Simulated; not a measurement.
# FeNiPt2: the cost of one run

Program: an electronic-structure code. Level of theory: DFT PBE, scalar-relativistic, plane waves, PAW. These are calculated values, not measurements.

2 further runs of the same task are left out: 1 that didn't finish, 1 set aside as unsound or not needed.

## (1) Starting point

The structure is orthorhombic, space group Cmmm (No. 65). The conventional cell has a = 4.996 Å, b = 5.017 Å, c = 5.169 Å, α = 90.00°, β = 90.00°, γ = 90.00°. Around Fe (site symmetry mmm) lie 6 Pt at 2.50 to 2.58 Å. Around Ni (site symmetry mmm) lie 6 Pt at 2.50 to 2.58 Å. Pt (site symmetry mmm) has 4 Ni at 2.50 to 2.51 Å and 2 Fe at 2.58 Å as nearest neighbours. Around Pt (site symmetry mmm) lie 4 Fe at 2.50 to 2.51 Å and 2 Ni at 2.58 Å.

Structure file:

```
CELL_PARAMETERS angstrom
2.49815 -2.50868 0.00000
2.49815 2.50868 0.00000
0.00000 0.00000 5.16906
ATOMIC_POSITIONS crystal
Fe 0.00000 0.00000 0.00000
Ni 0.50000 0.50000 0.50000
Pt 0.00000 0.00000 0.50000
Pt 0.50000 0.50000 0.00000
```

Recipe of the guess: random cell by space group and Wyckoff sites (Cmmm, No. 65). Its size is a rough estimate.

## (2) A first look at the guess

Input file input.yaml:

```yaml
crystal:
  lattice:
    - [2.49815482, -2.50867865, 0.0]
    - [2.49815482, 2.50867865, 0.0]
    - [0.0, 0.0, 5.16905738]
  atoms:
    - { symbol: Fe, position: [0.0, 0.0, 0.0], spin: 4.0 }
    - { symbol: Ni, position: [0.5, 0.5, 0.5], spin: -2.0 }
    - { symbol: Pt, position: [0.0, 0.0, 0.5] }
    - { symbol: Pt, position: [0.5, 0.5, 0.0] }
basis:
  ecutwfc: 420
kpoints:
  mp_grid: { grid: [6, 6, 4] }
hamiltonian:
  xc: pbe
scf:
  occupations: { method: gaussian, width: 0.1 }
  lower_state_search: "off"
output:
  forces: true
  stress: true
  eigenvalues: true
  populations: true
magnetization:
  spin_polarized: true
```

On the command line:

```bash
$ dft run input.yaml --threads 4 --pin off --max-ram 8192MiB --backend cpu --events-out ev --progress --plain --runs-dir out
```

What time and memory should one allow on 4 threads of Intel Xeon Platinum 8259CL at 2.50GHz (Skylake/Cascade Lake), shared host?

About 43 s, with a peak of 0.99 GiB.
